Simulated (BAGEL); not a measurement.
# HF/STO-3G (density fitting with cc-pvqz-jkfit) run of C2F6 (hexafluoroethane)

What is the energy change on altering one bond length of C2F6 (hexafluoroethane) at HF/STO-3G (density fitting with cc-pvqz-jkfit)? 

The results are computed with BAGEL 1.2.2.

**1. The molecule**

The species is C2F6 (8 atoms), meant as a singlet with charge 0. SMILES: `FC(F)(F)C(F)(F)F`. Geometry: relaxed at PBE0-D4/def2-TZVP.

Bond lengths: F1–C2 1.325 Å, C2–F3 1.325 Å, C2–F4 1.325 Å, C2–C5 1.549 Å, C5–F6 1.325 Å, C5–F7 1.325 Å, C5–F8 1.325 Å. Some angles: F1–C2–F3 109.1°, F1–C2–F4 109.1°, F1–C2–C5 109.8°, F3–C2–F4 109.1°, F3–C2–C5 109.8°, F4–C2–C5 109.8°, C2–C5–F6 109.8°, C2–C5–F7 109.8°, C2–C5–F8 109.8°, F6–C5–F7 109.1°.

**2. The energy at HF/STO-3G (density fitting with cc-pvqz-jkfit)**

input.json reads:

```json
{ "bagel" : [

{
  "title" : "molecule",
  "basis" : "sto-3g",
  "df_basis" : "cc-pvqz-jkfit",
  "angstrom" : true,
  "geometry" : [
    { "atom" : "F", "xyz" : [    1.065570,   -0.767260,    1.152000 ] },
    { "atom" : "C", "xyz" : [    0.662650,   -0.397300,   -0.054910 ] },
    { "atom" : "F", "xyz" : [    1.596070,    0.361280,   -0.610920 ] },
    { "atom" : "F", "xyz" : [    0.478560,   -1.476610,   -0.801220 ] },
    { "atom" : "C", "xyz" : [   -0.662670,    0.397270,    0.054890 ] },
    { "atom" : "F", "xyz" : [   -0.477000,    1.479670,    0.796360 ] },
    { "atom" : "F", "xyz" : [   -1.068680,    0.762200,   -1.152500 ] },
    { "atom" : "F", "xyz" : [   -1.594500,   -0.359250,    0.616310 ] }
  ]
},
{
  "title" : "hf"
},
{
  "title" : "print",
  "file" : "orbitals.molden",
  "orbitals" : true
}

]}
```

The run is started by

```sh
$ BAGEL_NUM_THREADS=1 BAGEL input.json > input.out
```

The log of the run:

```text
* using 1 threads per process

  ===============================================================
  ===============================================================

  *** Geometry ***

  { "atom" : "F", "xyz" : [      2.013635,     -1.449911,      2.176964 ] },
  { "atom" : "C", "xyz" : [      1.252227,     -0.750788,     -0.103765 ] },
  { "atom" : "F", "xyz" : [      3.016135,      0.682720,     -1.154471 ] },
  { "atom" : "F", "xyz" : [      0.904347,     -2.790388,     -1.514086 ] },
  { "atom" : "C", "xyz" : [     -1.252265,      0.750731,      0.103727 ] },
  { "atom" : "F", "xyz" : [     -0.901399,      2.796171,      1.504902 ] },
  { "atom" : "F", "xyz" : [     -2.019513,      1.440349,     -2.177909 ] },
  { "atom" : "F", "xyz" : [     -3.013168,     -0.678884,      1.164657 ] },

  Number of auxiliary basis functions:      848

  Since a DF basis is specified, we compute 2- and 3-index integrals:
    o Being stored without compression. Storage requirement is 0.011 GB

  Number of basis functions:       40
  Number of electrons      :       66

    * METHOD: MOLECULE                             1.02

  *** RHF ***

  === Nuclear Repulsion ===
   464.0424118591

      * DIIS with orbital gradients will be used.

  === RHF iteration (sto-3g) ===
      0       -662.67638042          0.02791511           0.08
      1       -663.00476255          0.00885278           0.08
      2       -663.03774461          0.00138700           0.08
      3       -663.04000968          0.00016109           0.08
      4       -663.04003584          0.00002151           0.08
      5       -663.04003618          0.00000169           0.08
      6       -663.04003618          0.00000022           0.08
      7       -663.04003618          0.00000003           0.08
      8       -663.04003618          0.00000001           0.08
    * SCF iteration converged.

    * Permanent dipole moment:
           (    0.000033,     0.000048,     0.000042) a.u.

    * METHOD: HF                                   0.85

    * METHOD: PRINT                                0.00

  ===============================================================
```

It took 4.2 s on 1 thread of Intel Xeon 6975P-C (Granite Rapids), shared host; peak memory 0.1 GiB.

**3. The distorted shape**

input.json reads:

```json
{ "bagel": [

{
  "title": "molecule",
  "basis": "sto-3g",
  "df_basis": "cc-pvqz-jkfit",
  "angstrom": true,
  "geometry": [
    { "atom": "F", "xyz": [    1.157617,   -0.227594,    1.525163 ] },
    { "atom": "C", "xyz": [    0.754697,    0.142366,    0.318253 ] },
    { "atom": "F", "xyz": [    1.688117,    0.900946,   -0.237757 ] },
    { "atom": "F", "xyz": [    0.478560,   -1.476610,   -0.801220 ] },
    { "atom": "C", "xyz": [   -0.570623,    0.936936,    0.428053 ] },
    { "atom": "F", "xyz": [   -0.384953,    2.019336,    1.169523 ] },
    { "atom": "F", "xyz": [   -0.976633,    1.301866,   -0.779337 ] },
    { "atom": "F", "xyz": [   -1.502453,    0.180416,    0.989473 ] }
  ]
},
{ "title": "hf" },
{ "title": "print", "file": "orbitals.molden", "orbitals": true }

]}
```

The run is started by

```sh
$ BAGEL_NUM_THREADS=1 BAGEL input.json > input.out
```

The log of the run:

```text
* using 1 threads per process

  ===============================================================
  ===============================================================

  *** Geometry ***

  { "atom" : "F", "xyz" : [      2.187579,     -0.430090,      2.882140 ] },
  { "atom" : "C", "xyz" : [      1.426171,      0.269033,      0.601411 ] },
  { "atom" : "F", "xyz" : [      3.190079,      1.702541,     -0.449296 ] },
  { "atom" : "F", "xyz" : [      0.904347,     -2.790388,     -1.514086 ] },
  { "atom" : "C", "xyz" : [     -1.078321,      1.770552,      0.808903 ] },
  { "atom" : "F", "xyz" : [     -0.727456,      3.815992,      2.210078 ] },
  { "atom" : "F", "xyz" : [     -1.845569,      2.460170,     -1.472733 ] },
  { "atom" : "F", "xyz" : [     -2.839225,      0.340937,      1.869833 ] },

  Number of auxiliary basis functions:      848

  Since a DF basis is specified, we compute 2- and 3-index integrals:
    o Being stored without compression. Storage requirement is 0.011 GB

  Number of basis functions:       40
  Number of electrons      :       66

    * METHOD: MOLECULE                             0.98

  *** RHF ***

  === Nuclear Repulsion ===
   440.5641253461

      * DIIS with orbital gradients will be used.

  === RHF iteration (sto-3g) ===
      0       -662.31226719          0.03138008           0.09
      1       -662.67711632          0.02073300           0.08
      2       -662.87578263          0.00239864           0.08
      3       -662.88050849          0.00079836           0.10
      4       -662.88116092          0.00019394           0.10
      5       -662.88119952          0.00004153           0.08
      6       -662.88120109          0.00001209           0.08
      7       -662.88120123          0.00000327           0.08
      8       -662.88120124          0.00000121           0.08
      9       -662.88120125          0.00000041           0.10
     10       -662.88120125          0.00000019           0.08
     11       -662.88120125          0.00000010           0.08
     12       -662.88120125          0.00000005           0.08
     13       -662.88120125          0.00000002           0.08
     14       -662.88120125          0.00000001           0.08
    * SCF iteration converged.

    * Permanent dipole moment:
           (   -0.071143,    -0.221087,    -0.162897) a.u.

    * METHOD: HF                                   1.43

    * METHOD: PRINT                                0.00

  ===============================================================
```

Run time: 4.5 s. Hardware: 1 thread of Intel Xeon 6975P-C (Granite Rapids), shared host; peak memory 0.11 GiB.

**4. Summary of results**

Level: HF/STO-3G (density fitting with cc-pvqz-jkfit).

```
                                                         quantity          value
                                        first shape: total energy  -663.04004 Eh
                                       first shape: dipole moment         0.00 D
                                         first shape: HOMO energy      -10.56 eV
                                         first shape: LUMO energy       13.68 eV
                                       first shape: HOMO–LUMO gap       24.23 eV
                                    distorted shape: total energy  -662.88120 Eh
                                   distorted shape: dipole moment         0.72 D
                                     distorted shape: HOMO energy       -9.10 eV
                                     distorted shape: LUMO energy        4.81 eV
                                   distorted shape: HOMO–LUMO gap       13.90 eV
energy change with the C2–F4 bond stretched from 1.325 to 1.988 Å       4.322 eV
```

What this shows: With the C2–F4 bond stretched from 1.325 to 1.988 Å the energy rises by 4.32 eV (100 kcal/mol). The first shape isn't relaxed at this level, so the change isn't measured from a minimum. The minimal basis adds a large error of its own.
